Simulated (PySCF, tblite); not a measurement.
# C4H7FGaN: geometry, infrared bands and NMR shifts

Aim: predict the infrared bands and NMR shifts of C4H7FGaN (`C#[C][Ga@@-]([NH3+])([F])[CH]=C`).

The runs use tblite 0.8.0 and PySCF 2.14.0, with density-fitted response routines of our own; the level of theory stands in each step. All values are computed, except where a source is named. Atoms are numbered from 0 throughout.

## (1) The molecule as given

14 atoms, charge 0, multiplicity 1; geometry from: force field or distance geometry start.

Bonds of the start (Å): C0–C1 1.19, C1–Ga2 1.96, Ga2–N3 1.91, Ga2–F4 1.79, Ga2–C5 1.99, C5–C6 1.33, C0–H7 1.06, N3–H8 1.04, N3–H9 1.03, N3–H10 1.06, C5–H11 1.09, C6–H12 1.09, C6–H13 1.08.

## (2) Relaxing the molecule with GFN2-xTB

Job settings and geometry (Å):

```
{"job": {"kind": "relax", "xc": "GFN2-xTB", "basis": "xTB"}, "charge": 0, "multiplicity": 1}
C     -0.231000     2.867800    -1.004400
C      0.057400     1.884600    -0.397100
Ga     0.557300     0.273800     0.609600
N      1.706900    -0.796500    -0.468600
F      1.384700     0.739800     2.126500
C     -1.092900    -0.747200     1.040000
C     -1.884400    -1.208200     0.078200
H     -0.498600     3.745200    -1.540500
H      1.247800    -1.038300    -1.365200
H      2.591300    -0.290200    -0.648700
H      1.926600    -1.692400     0.043600
H     -1.333400    -0.931200     2.086500
H     -2.783000    -1.770100     0.349800
H     -1.649400    -1.037600    -0.966700
```

Command:

```sh
$ OMP_NUM_THREADS=1 python probes_run.py task.json out
```

One launch serves the whole session: the jobs run in the order shown.

The log of the run:

```text
step      E/eV     max force
  0    -568.75130    2.647
  1    -568.84688    4.217
  2    -569.00805    1.265
  3    -569.07066    0.896
  4    -569.14349    0.495
  5    -569.17349    0.474
  6    -569.20120    0.413
  7    -569.22112    0.390
  8    -569.23499    0.256
  9    -569.24269    0.175
 10    -569.24692    0.161
 11    -569.25340    0.171
 12    -569.25772    0.185
 13    -569.26043    0.138
 14    -569.26292    0.118
 15    -569.26636    0.172
 16    -569.27034    0.199
 17    -569.27410    0.224
 18    -569.27679    0.156
 19    -569.27851    0.096
 20    -569.28012    0.103
 21    -569.28204    0.177
 22    -569.28447    0.235
 23    -569.28748    0.225
 24    -569.29034    0.128
 25    -569.29232    0.094
 26    -569.29348    0.088
 27    -569.29467    0.125
 28    -569.29647    0.138
 29    -569.29850    0.122
 30    -569.30003    0.127
 31    -569.30097    0.102
 32    -569.30183    0.080
 33    -569.30280    0.079
 34    -569.30365    0.064
 35    -569.30424    0.083
 36    -569.30477    0.086
 37    -569.30549    0.080
 38    -569.30643    0.074
 39    -569.30726    0.070
 40    -569.30773    0.055
 41    -569.30807    0.056
 42    -569.30851    0.052
 43    -569.30950    0.082
 44    -569.31052    0.093
 45    -569.31150    0.084
 46    -569.31245    0.084
 47    -569.31349    0.098
 48    -569.31473    0.098
 49    -569.31607    0.102
 50    -569.31735    0.112
 51    -569.31845    0.086
 52    -569.31933    0.076
 53    -569.32007    0.081
 54    -569.32092    0.117
 55    -569.32201    0.154
 56    -569.32301    0.170
 57    -569.32481    0.129
 58    -569.32701    0.148
 59    -569.32847    0.124
 60    -569.32978    0.117
 61    -569.33131    0.096
 62    -569.33270    0.114
 63    -569.33334    0.053
 64    -569.33374    0.049
 65    -569.33406    0.077
 66    -569.33445    0.075
 67    -569.33495    0.063
 68    -569.33591    0.077
 69    -569.33670    0.070
 70    -569.33735    0.053
 71    -569.33766    0.054
 72    -569.33792    0.060
 73    -569.33816    0.045
 74    -569.33842    0.026
 75    -569.33847    0.024
 76    -569.33853    0.026
 77    -569.33862    0.021
 78    -569.33874    0.032
 79    -569.33896    0.050
 80    -569.33922    0.065
 81    -569.33950    0.070
 82    -569.33974    0.056
 83    -569.33998    0.041
 84    -569.34033    0.060
 85    -569.34090    0.080
 86    -569.34156    0.077
 87    -569.34199    0.063
 88    -569.34224    0.052
 89    -569.34249    0.051
 90    -569.34287    0.072
 91    -569.34334    0.053
 92    -569.34366    0.064
 93    -569.34393    0.049
 94    -569.34421    0.047
 95    -569.34468    0.053
 96    -569.34540    0.045
 97    -569.34618    0.096
 98    -569.34650    0.075
 99    -569.34690    0.072
100    -569.34713    0.082
101    -569.34728    0.046
102    -569.34736    0.029
103    -569.34753    0.029
104    -569.34780    0.041
105    -569.34821    0.049
106    -569.34867    0.064
107    -569.34913    0.095
108    -569.34957    0.115
109    -569.34995    0.083
110    -569.35021    0.049
111    -569.35027    0.065
112    -569.35035    0.064
113    -569.35040    0.022
114    -569.35042    0.012
115    -569.35043    0.007
```

Hardware: 1 thread of Arm Neoverse N1, shared host.

Step by step: (not every step is listed)

| step | energy from step 0 (eV) | largest force (eV/Å) |
| --- | --- | --- |
| 0 | 0.0000 | 2.6466 |
| 1 | -0.0956 | 4.2171 |
| 2 | -0.2568 | 1.2648 |
| 3 | -0.3194 | 0.8963 |
| 4 | -0.3922 | 0.4955 |
| 5 | -0.4222 | 0.4740 |
| 6 | -0.4499 | 0.4126 |
| 7 | -0.4698 | 0.3902 |
| 8 | -0.4837 | 0.2565 |
| 18 | -0.5255 | 0.1555 |
| 28 | -0.5452 | 0.1383 |
| 38 | -0.5551 | 0.0745 |
| 48 | -0.5634 | 0.0982 |
| 58 | -0.5757 | 0.1484 |
| 68 | -0.5846 | 0.0765 |
| 78 | -0.5874 | 0.0324 |
| 88 | -0.5909 | 0.0524 |
| 98 | -0.5952 | 0.0746 |
| 108 | -0.5983 | 0.1151 |
| 110 | -0.5989 | 0.0493 |
| 111 | -0.5990 | 0.0652 |
| 112 | -0.5991 | 0.0638 |
| 113 | -0.5991 | 0.0216 |
| 114 | -0.5991 | 0.0117 |
| 115 | -0.5991 | 0.0075 |

Close pairs (by a distance rule), those that changed most:

| bond | before (Å) | after (Å) | change (Å) |
| --- | --- | --- | --- |
| Ga2–N3 | 1.905 | 2.223 | +0.318 |
| N3–H10 | 1.055 | 1.018 | -0.037 |
| N3–H8 | 1.036 | 1.016 | -0.020 |
| Ga2–C5 | 1.988 | 2.004 | +0.016 |
| C0–C1 | 1.191 | 1.206 | +0.015 |
| N3–H9 | 1.035 | 1.020 | -0.015 |
| Ga2–F4 | 1.790 | 1.775 | -0.015 |
| C6–H12 | 1.094 | 1.083 | -0.011 |

The final coordinates are the input of the step that follows.

## (3) Harmonic vibrations with GFN2-xTB

Job settings and geometry (Å):

```
{"job": {"kind": "ir", "xc": "GFN2-xTB", "basis": "xTB"}, "charge": 0, "multiplicity": 1}
C     -0.149242     2.775551    -1.257780
C      0.026465     1.781779    -0.597005
Ga     0.264581     0.234834     0.595276
N      2.023418    -0.667435    -0.421280
F      1.387208     0.533824     1.937418
C     -1.186985    -1.100057     0.949585
C     -2.361356    -1.032755     0.337593
H     -0.294925     3.634687    -1.853099
H      1.984650    -0.981553    -1.386834
H      2.679891     0.110617    -0.357674
H      2.390889    -1.418248     0.160472
H     -1.031354    -1.869283     1.704314
H     -3.169880    -1.723374     0.543435
H     -2.564037    -0.279061    -0.411432
```

The log of the run:

```text
mode    cm-1     km/mol
  1      45.2      5.21
  2      53.9      0.32
  3      59.1      3.96
  4      70.2      5.58
  5      93.2      1.28
  6     102.4      3.16
  7     144.2     16.24
  8     194.5     23.84
  9     211.4     30.38
 10     257.1      7.14
 11     269.7     40.32
 12     397.0     43.68
 13     404.5     10.89
 14     410.2     43.41
 15     437.6     96.56
 16     454.9    144.46
 17     519.3    116.12
 18     673.1     29.42
 19     675.3     30.28
 20     916.2     14.63
 21     978.7      8.10
 22    1030.6     16.69
 23    1207.2    241.57
 24    1228.9     28.93
 25    1400.9      0.52
 26    1475.7     34.41
 27    1489.2     55.80
 28    1635.8      3.66
 29    2151.1     14.12
 30    2954.9     58.37
 31    3029.5     53.90
 32    3053.0     41.74
 33    3315.7      4.54
 34    3343.7     38.81
 35    3365.0     24.11
 36    3401.7      8.37
```

Which atoms move in the most intense modes:

| cm⁻¹ | km/mol | atoms |
| --- | --- | --- |
| 397 | 43.7 | H10 31 %, C0 13 %, C1 12 %, H8 10 % |
| 438 | 96.6 | H9 27 %, C5 18 %, H12 13 % |
| 455 | 144.5 | F4 44 %, Ga2 29 % |
| 519 | 116.1 | C5 48 %, Ga2 25 % |
| 1207 | 241.6 | H9 30 %, H10 28 %, H8 26 %, N3 16 % |
| 1489 | 55.8 | H9 50 %, H10 34 % |
| 2955 | 58.4 | H11 92 % |
| 3030 | 53.9 | H12 76 %, H13 18 % |

## (4) Nuclear shieldings: PBE0/pcSseg-1

The job, as its differences from that of step 3:

```diff
@@ -1,2 +1,2 @@
-{"job": {"kind": "ir", "xc": "GFN2-xTB", "basis": "xTB"}, "charge": 0, "multiplicity": 1}
+{"job": {"kind": "nmr", "xc": "PBE0", "basis": "pcSseg-1"}, "charge": 0, "multiplicity": 1}
 C     -0.149242     2.775551    -1.257780
```

With the program's defaults for keys left out, this is: GIAO PBE0/pcSseg-1 NMR shielding, non-relativistic, gas phase.

The log of the run:

```text
coarse grid: 55864 points
cycle   1  E = -2235.0551714809  dE = -9.525e-02  |g| = 1.222e+00  |ddm| = 3.592e+00
cycle   2  E = -2234.8545457568  dE =  2.006e-01  |g| = 1.711e+00  |ddm| = 1.800e+00
cycle   3  E = -2235.2295792678  dE = -3.750e-01  |g| = 2.282e-01  |ddm| = 1.160e+00
cycle   4  E = -2235.2373736407  dE = -7.794e-03  |g| = 7.334e-02  |ddm| = 1.767e-01
cycle   5  E = -2235.2381119214  dE = -7.383e-04  |g| = 1.418e-02  |ddm| = 5.007e-02
cycle   6  E = -2235.2381442235  dE = -3.230e-05  |g| = 5.201e-03  |ddm| = 1.360e-02
cycle   7  E = -2235.2381496010  dE = -5.377e-06  |g| = 2.755e-03  |ddm| = 5.440e-03
final grid: 118328 points
cycle   8  E = -2235.2380837891  dE =  6.640e-06  |g| = 5.834e-03  |ddm| = 5.884e-03
cycle   9  E = -2235.2380500336  dE =  3.376e-05  |g| = 1.287e-02  |ddm| = 1.203e-02
cycle  10  E = -2235.2380923442  dE = -4.231e-05  |g| = 7.069e-04  |ddm| = 8.278e-03
cycle  11  E = -2235.2380924515  dE = -1.073e-07  |g| = 9.459e-05  |ddm| = 5.043e-04
cycle  12  E = -2235.2380924537  dE = -2.186e-09  |g| = 1.177e-05  |ddm| = 7.712e-05
cycle  13  E = -2235.2380924537  dE = -1.910e-11  |g| = 5.461e-06  |ddm| = 1.106e-05
converged SCF energy = -2235.2380924537

GIAO shielding tensors (ppm)
atom      isotropic    diamagn.    paramagn.     s11        s22        s33       span
  0 C       87.861     260.911    -173.050     -3.166     -0.515    267.263    270.428
  1 C       92.362     265.469    -173.107     -7.406     -5.179    289.671    297.077
  2 Ga    1557.867    2638.376   -1080.509   1346.479   1583.955   1743.167    396.688
  3 N      230.314     317.204     -86.891    221.297    227.861    241.783     20.487
  4 F      368.993     477.463    -108.470    314.210    382.353    410.415     96.206
  5 C       39.287     260.213    -220.926    -75.273     23.494    169.639    244.911
  6 C       41.102     254.166    -213.064    -86.892     47.439    162.760    249.652
  7 H       30.238      33.441      -3.203     24.485     24.734     41.494     17.009
  8 H       29.922      29.987      -0.064     23.790     25.212     40.765     16.976
  9 H       29.427      29.015       0.411     23.799     26.827     37.655     13.856
 10 H       29.685      29.107       0.578     23.453     25.941     39.661     16.207
 11 H       25.036      30.880      -5.844     22.642     24.307     28.159      5.517
 12 H       24.984      28.083      -3.099     21.959     24.239     28.753      6.794
 13 H       25.289      32.266      -6.976     21.840     23.585     30.443      8.603
```

It took 49 s on 1 thread of Arm Neoverse N1, shared host; peak memory 0.76 GiB.

The references, computed at this level on geometries of the same kind, shield at (ppm): 1H TMS 31.72, 13C TMS 186.9, 19F CFCl3 170.9, 15N NH3 267.7. Their shielding less the atom's gives the shift. The references are single molecules in the gas phase, so shifts against H2O, NH3, PH3, H3PO4 or CFCl3 are not on the usual liquid scales and can be off by tens of ppm. Atoms listed in one row are averaged.

| atoms | environment | σ (ppm) | δ (ppm) |
| --- | --- | --- | --- |
| C5 | alkene CH | 39.3 | 147.6 |
| C6 | terminal =CH2 carbon | 41.1 | 145.8 |
| C0 | terminal alkyne carbon | 87.9 | 99.1 |
| C1 | alkyne carbon | 92.4 | 94.6 |
| H12 | hydrogen on a terminal =CH2 carbon | 24.98 | 6.73 |
| H11 | hydrogen on an alkene CH | 25.04 | 6.68 |
| H13 | hydrogen on a terminal =CH2 carbon | 25.29 | 6.43 |
| H8, H9, H10 | hydrogen on a donor nitrogen of a Lewis adduct | 29.68 | 2.04 |
| H7 | hydrogen on a terminal alkyne carbon | 30.24 | 1.48 |
| Ga2 | Ga bonded to 2 C, F, N | 1558 | – |
| N3 | donor nitrogen of a Lewis adduct | 230.3 | 37.4 |
| F4 | fluorine bonded to Ga | 369.0 | -198.0 |

The run also stored atomic charges by several schemes (e):

| atoms | Mulliken | IAO | Hirshfeld | ESP fit |
| --- | --- | --- | --- | --- |
| C0 | -0.26 | -0.22 | -0.12 | -0.34 |
| C1 | -0.25 | -0.33 | -0.21 | -0.31 |
| Ga2 | 1.20 | 0.93 | 0.47 | 0.96 |
| N3 | -0.50 | -0.60 | -0.18 | -0.91 |
| F4 | -0.54 | -0.58 | -0.35 | -0.50 |
| C5 | -0.58 | -0.43 | -0.17 | -0.48 |
| C6 | -0.14 | -0.27 | -0.10 | -0.28 |

Mayer bond orders: C0–C1 2.67, C1–Ga2 0.70, Ga2–N3 0.29, Ga2–F4 0.78, Ga2–C5 0.79, C5–C6 1.96.

## (5) Summary of results

| quantity | value |
| --- | --- |
| strongest single infrared mode (GFN2-xTB) | 1207 cm⁻¹, 242 km/mol |
| zero-point energy (GFN2-xTB) | 59.3 kcal/mol |
| 13C shifts against TMS (PBE0/pcSseg-1) | 147.6, 145.8, 99.1, 94.6 ppm |
| 1H shifts against TMS (PBE0/pcSseg-1, means over atoms taken as alike) | 6.73, 6.68, 6.43, 2.04, 1.48 ppm |
| 15N shifts against NH3 (PBE0/pcSseg-1) | 37.4 ppm |
| 19F shifts against CFCl3 (PBE0/pcSseg-1) | -198.0 ppm |
| shieldings of Ga (PBE0/pcSseg-1) | Ga2 1557.9 ppm |

In words: The optimisation took 115 steps and gained 0.599 eV; among the close pairs (by a distance rule), Ga2–N3 changed most, from 1.905 to 2.223 Å. No mode is imaginary among the 36: a minimum at this level. The strongest single mode, at 1207 cm⁻¹, moves mainly H9, H10 and H8. GFN2-xTB is a fitted tight-binding method: band positions and strengths are rough. Its intensities can rank the bands wrongly. C5 (alkene CH) lies farthest downfield among carbon, at 147.6 ppm; as expected for a trigonal carbon in a double bond. At PBE0/pcSseg-1: The largest span, 397 ppm, is at Ga2, where the paramagnetic term is -1081 ppm. Spin-orbit coupling is left out, which matters for shieldings and couplings at and beside the heavy atoms.
